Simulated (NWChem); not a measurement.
# 1-butanol (C4H10O); SMILES CCCCO

All runs: NWChem. Pople sets run with spherical d functions. Level PBE/6-31G*: optimisations from one semi-empirical or force-field start; each run changes one setting, and all end within 0.3 mHa of each other. One conformer.

```json
[
 {"setting": "redundant internal coordinates, default thresholds", "optimisation steps": "6"},
 {"setting": "Cartesian coordinates", "optimisation steps": "8"},
 {"setting": "symmetry off", "optimisation steps": "6"},
 {"setting": "loose thresholds", "optimisation steps": "3"}
]
```
